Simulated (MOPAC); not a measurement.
# CH6Se2Si (SMILES C[Se][Se][SiH3]) at PM3

Aim: the vertical ionisation energy of CH6Se2Si at PM3, from 2 runs. 

Program for the calculation: MOPAC 23.2.5.

4 further runs of the same task are left out: 1 that didn't finish, 3 set aside as unsound or not needed.

**1. The molecule**

The species is CH6Se2Si (10 atoms), meant as a singlet with charge 0. SMILES: `C[Se][Se][SiH3]`. The shape was relaxed beforehand at PM3. This is one conformer, not always the lowest.

Bond lengths: C1–Se2 1.945 Å, Se2–Se3 2.362 Å, Se3–Si4 2.399 Å, C1–H5 1.090 Å, C1–H6 1.090 Å, C1–H7 1.093 Å, Si4–H8 1.487 Å, Si4–H9 1.488 Å, Si4–H10 1.488 Å. Some angles: C1–Se2–Se3 99.8°, Se2–Se3–Si4 101.6°, Se2–C1–H5 111.2°, Se2–C1–H6 111.3°, Se2–C1–H7 106.0°, Se3–Si4–H8 103.3°, Se3–Si4–H9 110.5°, Se3–Si4–H10 110.8°, H5–C1–H6 109.3°, H5–C1–H7 109.5°.

**2. The harmonic vibrations at PM3**

Input file ch6se2si.mop:

```
SINGLET FORCE CHARGE=0 THERMO(298,398,100) PM3 AUX(PRECISION=6) THREADS=1
frequencies of CH6Se2Si
C[Se][Se][SiH3]
C     -0.912719 1     1.958813 1     0.510076 1
Se    -1.492412 1     0.172510 1     1.016985 1
Se    -1.075734 1    -0.974329 1    -1.005952 1
Si     1.064695 1    -1.964250 1    -0.567839 1
H      0.164133 1     1.992038 1     0.345151 1
H     -1.425495 1     2.301236 1    -0.388918 1
H     -1.174030 1     2.610428 1     1.348360 1
H      1.360754 1    -2.707083 1    -1.821947 1
H      2.086567 1    -0.909643 1    -0.330651 1
H      0.989816 1    -2.896848 1     0.588608 1
```

Launch:

```sh
$ mopac ch6se2si.mop
```

ch6se2si.out:

```text
MOPAC v23.2.5
PM3 CALCULATION RESULTS

 *  PM3        - The PM3 Hamiltonian to be used
 *  SINGLET    - SPIN STATE DEFINED AS A SINGLET
 *
 *
 *
 *                 CHARGE ON SYSTEM = 0
 *
 *
 *
 *  FORCE      - FORCE CALCULATION SPECIFIED
 *  THREADS=1  - MULTI-THREADING NOT USED
 *  AUX        - OUTPUT AUXILIARY INFORMATION
 *  THERMO     - THERMODYNAMIC QUANTITIES TO BE CALCULATED
SINGLET FORCE CHARGE=0 THERMO(298,398,100) PM3 AUX(PRECISION=6) THREADS=1
 frequencies of CH6Se2Si
 C[Se][Se][SiH3]
   ATOM   CHEMICAL          X               Y               Z
  NUMBER   SYMBOL      (ANGSTROMS)     (ANGSTROMS)     (ANGSTROMS)

     1       C         -0.91271900  *   1.95881300  *   0.51007600  *
     2      Se         -1.49241200  *   0.17251000  *   1.01698500  *
     3      Se         -1.07573400  *  -0.97432900  *  -1.00595200  *
[... 6 lines of this table left out ...]
    10       H          0.98981600  *  -2.89684800  *   0.58860800  *

          CARTESIAN COORDINATES

    NO.       ATOM           X           Y           Z

     1         C         -0.9127      1.9588      0.5101
     2        Se         -1.4924      0.1725      1.0170
     3        Se         -1.0757     -0.9743     -1.0060
[... 6 lines of this table left out ...]
    10         H          0.9898     -2.8968      0.5886

           Empirical Formula: C H6 Se2 Si  =    10 atoms

      MOLECULAR POINT GROUP   :   C1

 SINGLET STATE CALCULATION

      RHF CALCULATION, NO. OF DOUBLY OCCUPIED LEVELS = 13

          HEAT OF FORMATION =      -8.847489 KCALS/MOLE

          CARTESIAN COORDINATE DERIVATIVES

   NUMBER  ATOM         X            Y            Z

     1       C     -0.002704     0.009791     0.003077
     2      Se     -0.002634    -0.000806    -0.003355
     3      Se      0.000343    -0.002326    -0.001312
[... 6 lines of this table left out ...]
    10       H     -0.001183     0.001120    -0.000587

 DIPOLE           X         Y         Z       TOTAL
 POINT-CHG.    -0.551     0.106     1.177     1.304
 HYBRID        -0.914     0.150     0.763     1.200
 SUM           -1.465     0.256     1.940     2.444

          GRADIENT NORM =   0.01908

          MOLECULAR WEIGHT =  204.06

          ROTATIONAL CONSTANTS IN CM(-1)

          A =    0.11381314   B =    0.03673272   C =    0.03314175

           PRINCIPAL MOMENTS OF INERTIA IN UNITS OF 10**(-40)*GRAM-CM**2

          A =      245.9536   B =      762.0660   C =      844.6372

          ORIENTATION OF MOLECULE IN FORCE CALCULATION

    NO.       ATOM         X         Y         Z

     1          C      -2.0732   -1.3217   -0.3616
     2         Se      -0.1279   -1.3217   -0.3616
     3         Se       0.2739    1.0063   -0.3616
[... 6 lines of this table left out ...]
    10          H       1.8393    0.6673    2.4561

    FIRST DERIVATIVES WILL BE USED IN THE CALCULATION OF SECOND DERIVATIVES

          ESTIMATED TIME TO COMPLETE CALCULATION =        0.47 SECONDS

    FOR POINT-GROUP C1   THERE ARE   1 UNIQUE SYMMETRY FUNCTIONS.

 STEP:   1 TIME =     0.01 SECS, INTEGRAL =      0.01 TIME LEFT: 172799.98
 STEP:   2 TIME =     0.00 SECS, INTEGRAL =      0.01 TIME LEFT: 172799.98
 STEP:   3 TIME =     0.01 SECS, INTEGRAL =      0.02 TIME LEFT: 172799.98
 STEP:   4 TIME =     0.00 SECS, INTEGRAL =      0.02 TIME LEFT: 172799.98
 STEP:   5 TIME =     0.00 SECS, INTEGRAL =      0.02 TIME LEFT: 172799.98
 STEP:   6 TIME =     0.01 SECS, INTEGRAL =      0.02 TIME LEFT: 172799.97
 STEP:   7 TIME =     0.00 SECS, INTEGRAL =      0.02 TIME LEFT: 172799.97
 STEP:   8 TIME =     0.00 SECS, INTEGRAL =      0.02 TIME LEFT: 172799.97
 STEP:   9 TIME =     0.01 SECS, INTEGRAL =      0.03 TIME LEFT: 172799.96
 STEP:  10 TIME =     0.00 SECS, INTEGRAL =      0.03 TIME LEFT: 172799.96
 STEP:  11 TIME =     0.01 SECS, INTEGRAL =      0.04 TIME LEFT: 172799.95
 STEP:  12 TIME =     0.00 SECS, INTEGRAL =      0.04 TIME LEFT: 172799.95
 STEP:  13 TIME =     0.01 SECS, INTEGRAL =      0.05 TIME LEFT: 172799.95
 STEP:  14 TIME =     0.00 SECS, INTEGRAL =      0.05 TIME LEFT: 172799.95
 STEP:  15 TIME =     0.01 SECS, INTEGRAL =      0.05 TIME LEFT: 172799.94
 STEP:  16 TIME =     0.00 SECS, INTEGRAL =      0.05 TIME LEFT: 172799.94
 STEP:  17 TIME =     0.01 SECS, INTEGRAL =      0.06 TIME LEFT: 172799.93
 STEP:  18 TIME =     0.00 SECS, INTEGRAL =      0.06 TIME LEFT: 172799.93
 STEP:  19 TIME =     0.00 SECS, INTEGRAL =      0.06 TIME LEFT: 172799.93
 STEP:  20 TIME =     0.01 SECS, INTEGRAL =      0.07 TIME LEFT: 172799.92
 STEP:  21 TIME =     0.00 SECS, INTEGRAL =      0.07 TIME LEFT: 172799.92
 STEP:  22 TIME =     0.01 SECS, INTEGRAL =      0.08 TIME LEFT: 172799.91
 STEP:  23 TIME =     0.00 SECS, INTEGRAL =      0.08 TIME LEFT: 172799.91
 STEP:  24 TIME =     0.01 SECS, INTEGRAL =      0.09 TIME LEFT: 172799.91
 STEP:  25 TIME =     0.00 SECS, INTEGRAL =      0.09 TIME LEFT: 172799.91
 STEP:  26 TIME =     0.00 SECS, INTEGRAL =      0.09 TIME LEFT: 172799.91
 STEP:  27 TIME =     0.00 SECS, INTEGRAL =      0.09 TIME LEFT: 172799.91
 STEP:  28 TIME =     0.01 SECS, INTEGRAL =      0.09 TIME LEFT: 172799.90
 STEP:  29 TIME =     0.00 SECS, INTEGRAL =      0.09 TIME LEFT: 172799.90
 STEP:  30 TIME =     0.01 SECS, INTEGRAL =      0.10 TIME LEFT: 172799.89

(To convert to Hartree/Bohr^2, multiply by (10^(-21) x N x a0^2)/(4.184 x 627.51) =  0.0642)

           FORCE MATRIX IN MILLIDYNES/ANGSTROM

[... 16 lines left out ...]
          HEAT OF FORMATION =      -8.847489 KCALS/MOLE
[... 35 lines left out ...]
           MASS-WEIGHTED COORDINATE ANALYSIS (NORMAL COORDINATES)
[... 35 lines left out ...]
 TRANSITION DIPOLE   0.1629         C  1 -- H  7         +25.8% (999.0%)      7.1%
[... 7 lines left out ...]
 TRANSITION DIPOLE   0.0551         C  1 -- H  7         +21.4% (731.9%)      0.7%
[... 7 lines left out ...]
 TRANSITION DIPOLE   0.0384         Si 4 -- H  8         +25.0% (626.2%)      8.0%
[... 7 lines left out ...]
 TRANSITION DIPOLE   0.0507         C  1 -- H  6         +29.5% (736.5%)      0.2%
[... 7 lines left out ...]
 TRANSITION DIPOLE   0.1649         C  1 -- H  5         +27.1% (583.7%)     20.3%
[... 7 lines left out ...]
 TRANSITION DIPOLE   0.4426         C  1 -- Se 2         +16.0% ( 55.8%)      0.7%
[... 7 lines left out ...]
 TRANSITION DIPOLE   0.3542         Si 4 -- H 10         +21.0% ( 83.5%)      5.4%
[... 7 lines left out ...]
 TRANSITION DIPOLE   0.3418         Si 4 -- H 10         +20.9% ( 66.8%)     13.3%
[... 7 lines left out ...]
 TRANSITION DIPOLE   0.2760         Si 4 -- H 10         +42.7% ( 89.7%)      5.9%
[... 7 lines left out ...]
 TRANSITION DIPOLE   0.3387         C  1 -- H  7         +22.8% (102.8%)     12.1%
[... 7 lines left out ...]
 TRANSITION DIPOLE   1.1662         Si 4 -- H  9         +34.3% ( 51.6%)      0.8%
[... 7 lines left out ...]
 TRANSITION DIPOLE   0.1884         Si 4 -- H  9         +20.2% ( 35.6%)      6.7%
[... 5 lines left out ...]
 VIBRATION         13   13A           ATOM PAIR      ENERGY CONTRIBUTION    RADIAL
 FREQUENCY           853.39         C  1 -- H  5         +33.6% ( 74.4%)      9.5%
 TRANSITION DIPOLE   0.3328         C  1 -- H  7         +31.5% ( 72.0%)      7.2%
 TRAVEL (Ang.)       0.4774         C  1 -- H  6         +14.8% ( 49.3%)      0.0%
 REDUCED MASS        0.3467         C  1 -- Se 2          +9.8% ( 40.2%)      4.8%
 EFFECTIVE MASS      2.7752
 FORCE CONSTANT      0.1488

 VIBRATION         14   14A           ATOM PAIR      ENERGY CONTRIBUTION    RADIAL
 FREQUENCY           853.94         C  1 -- H  7         +28.2% ( 56.6%)      8.1%
 TRANSITION DIPOLE   0.1883         Si 4 -- H 10         +17.2% ( 44.1%)      0.9%
 TRAVEL (Ang.)       0.5509         Si 4 -- H  9         +16.1% ( 42.7%)      1.2%
 REDUCED MASS        0.2602         C  1 -- H  6         +15.0% ( 41.2%)      6.6%
 EFFECTIVE MASS      2.1413         C  1 -- H  5         +13.8% ( 39.5%)      5.2%
 FORCE CONSTANT      0.1118

 VIBRATION         15   15A           ATOM PAIR      ENERGY CONTRIBUTION    RADIAL
 FREQUENCY           855.81         C  1 -- H  6         +42.6% ( 88.7%)      9.1%
 TRANSITION DIPOLE   0.2265         C  1 -- H  5         +27.0% ( 70.5%)      3.9%
 TRAVEL (Ang.)       0.4130         C  1 -- H  7         +17.7% ( 57.1%)      2.9%
 REDUCED MASS        0.4619         C  1 -- Se 2          +9.7% ( 42.2%)      1.4%
 EFFECTIVE MASS      2.8266
 FORCE CONSTANT      0.1993

 VIBRATION         16   16A           ATOM PAIR      ENERGY CONTRIBUTION    RADIAL
 FREQUENCY          1288.83         C  1 -- H  7         +32.2% ( 53.6%)      2.4%
 TRANSITION DIPOLE   0.3532         C  1 -- H  6         +31.6% ( 53.1%)      1.3%
 TRAVEL (Ang.)       0.3437         C  1 -- H  5         +30.6% ( 52.4%)      1.1%
 REDUCED MASS        0.4428         C  1 -- Se 2          +5.6% ( 22.4%)     96.7%
 EFFECTIVE MASS      1.9285
 FORCE CONSTANT      0.4334

 VIBRATION         17   17A           ATOM PAIR      ENERGY CONTRIBUTION    RADIAL
 FREQUENCY          1353.65         C  1 -- H  7         +54.2% ( 63.9%)      0.0%
 TRANSITION DIPOLE   0.2501         C  1 -- H  5         +21.8% ( 40.5%)     10.0%
 TRAVEL (Ang.)       0.3398         C  1 -- H  6         +18.5% ( 37.4%)     12.2%
 REDUCED MASS        0.4314         C  1 -- Se 2          +5.5% ( 20.4%)      0.1%
 EFFECTIVE MASS      1.6000
 FORCE CONSTANT      0.4657

 VIBRATION         18   18A           ATOM PAIR      ENERGY CONTRIBUTION    RADIAL
 FREQUENCY          1374.53         C  1 -- H  6         +45.1% ( 58.3%)      1.6%
 TRANSITION DIPOLE   0.2235         C  1 -- H  5         +43.1% ( 57.0%)      2.0%
 TRAVEL (Ang.)       0.3301         C  1 -- H  7          +6.5% ( 22.2%)     78.8%
 REDUCED MASS        0.4503         C  1 -- Se 2          +5.3% ( 20.1%)      3.6%
 EFFECTIVE MASS      1.5884
 FORCE CONSTANT      0.5012

 VIBRATION         19   19A           ATOM PAIR      ENERGY CONTRIBUTION    RADIAL
 FREQUENCY          1888.33         Si 4 -- H  9         +55.6% ( 75.4%)     98.9%
 TRANSITION DIPOLE   0.1129         Si 4 -- H 10         +43.6% ( 66.7%)     97.9%
 TRAVEL (Ang.)       0.2629         Si 4 -- H  8          +0.6% (  7.7%)     14.6%
 REDUCED MASS        0.5165         Se 3 -- Si 4          +0.2% (  4.8%)      0.0%
 EFFECTIVE MASS      1.4214
 FORCE CONSTANT      1.0850

 VIBRATION         20   20A           ATOM PAIR      ENERGY CONTRIBUTION    RADIAL
 FREQUENCY          1890.41         Si 4 -- H  8         +58.9% ( 77.6%)     99.4%
 TRANSITION DIPOLE   0.1405         Si 4 -- H 10         +25.9% ( 51.4%)     94.2%
 TRAVEL (Ang.)       0.2802         Si 4 -- H  9         +15.1% ( 39.2%)     88.7%
 REDUCED MASS        0.4542         Se 3 -- Si 4          +0.2% (  4.8%)      1.5%
 EFFECTIVE MASS      1.4179
 FORCE CONSTANT      0.9563

 VIBRATION         21   21A           ATOM PAIR      ENERGY CONTRIBUTION    RADIAL
 FREQUENCY          1908.25         Si 4 -- H  8         +40.8% ( 62.8%)     98.9%
 TRANSITION DIPOLE   0.0593         Si 4 -- H 10         +30.2% ( 54.0%)     98.2%
 TRAVEL (Ang.)       0.3224         Si 4 -- H  9         +28.9% ( 52.8%)     98.1%
 REDUCED MASS        0.3400
 EFFECTIVE MASS      1.0942
 FORCE CONSTANT      0.7294

 VIBRATION         22   22A           ATOM PAIR      ENERGY CONTRIBUTION    RADIAL
 FREQUENCY          3137.83         C  1 -- H  7         +79.8% ( 91.8%)     99.6%
 TRANSITION DIPOLE   0.4593         C  1 -- H  6         +10.1% ( 32.7%)     77.1%
 TRAVEL (Ang.)       0.1780         C  1 -- H  5          +9.2% ( 31.1%)     74.7%
 REDUCED MASS        0.6785         C  1 -- Se 2          +0.9% (  9.8%)      0.0%
 EFFECTIVE MASS      1.4921
 FORCE CONSTANT      3.9358

 VIBRATION         23   23A           ATOM PAIR      ENERGY CONTRIBUTION    RADIAL
 FREQUENCY          3157.57         C  1 -- H  5         +50.0% ( 72.8%)     97.3%
 TRANSITION DIPOLE   0.2758         C  1 -- H  6         +48.2% ( 71.5%)     97.1%
 TRAVEL (Ang.)       0.2041         C  1 -- Se 2          +0.9% ( 10.0%)      0.0%
 REDUCED MASS        0.5125         C  1 -- H  7          +0.9% (  9.7%)      0.2%
 EFFECTIVE MASS      1.5091
 FORCE CONSTANT      3.0107

 VIBRATION         24   24A           ATOM PAIR      ENERGY CONTRIBUTION    RADIAL
 FREQUENCY          3221.70         C  1 -- H  6         +41.9% ( 62.6%)     97.9%
 TRANSITION DIPOLE   0.2907         C  1 -- H  5         +41.0% ( 61.9%)     97.9%
 TRAVEL (Ang.)       0.2408         C  1 -- H  7         +16.9% ( 39.7%)     91.6%
 REDUCED MASS        0.3610         C  1 -- Se 2          +0.2% (  3.9%)     89.0%
 EFFECTIVE MASS      1.1214
 FORCE CONSTANT      2.2079

      SYMMETRY NUMBER FOR POINT-GROUP C1  =  1

          SYSTEM IS A GROUND STATE

 C[Se][Se][SiH3]
 frequencies of CH6Se2Si

          MOLECULE IS NOT LINEAR

          THERE ARE 24 GENUINE VIBRATIONS IN THIS SYSTEM
          THIS THERMODYNAMICS CALCULATION IS LIMITED TO
          MOLECULES WHICH HAVE NO INTERNAL ROTATIONS

                    CALCULATED THERMODYNAMIC PROPERTIES
                                          *
   TEMP. (K)   PARTITION FUNCTION   H.O.F.    ENTHALPY  HEAT CAPACITY ENTROPY
                                   KCAL/MOL   CAL/MOLE    CAL/K/MOL  CAL/K/MOL

 298.00  VIB.     0.2575D+04                  3697.9452    20.2968    28.0158
         ROT.     0.4488D+06                   888.2803     2.9808    28.8432
         INT.     0.1156D+10                  4586.2255    23.2776    56.8589
[... 13 lines of this table left out ...]
         TOT.                       -5.814    9100.1199    32.2870   107.4501

   *: NOTE: HEATS OF FORMATION ARE RELATIVE TO THE
            ELEMENTS IN THEIR STANDARD STATE AT 298K
              (=  Standard Enthalpy of Formation).

            Hvib:  Zero-point energy is not included.
                   frequencies of less than zero cm-1 are not included.
            Hrot = (3/2)RT
            Htra = (3/2)RT + pV = (5/2)RT

            Heat capacity is Cp, not Cv

           FORCE CONSTANT IN CARTESIAN COORDINATES (Millidynes/A)

    ATOM   CHEMICAL       X               Y               Z
   NUMBER   SYMBOL  FORCE CONSTANT  FORCE CONSTANT  FORCE CONSTANT

      1       C        4.944771        7.873482        7.829929
      2      Se        3.176688        2.122717        0.245933
      3      Se        0.270824        1.899517        1.703757
[... 6 lines of this table left out ...]
     10       H        1.394934        0.720438        0.407946

 *                    *
 * JOB ENDED NORMALLY *
 *                    *

 TOTAL JOB TIME:             0.14 SECONDS

 == MOPAC DONE ==
```

It took 0.16 s on 1 thread of Arm Neoverse V2, shared host.

[end of part 1 of 2]
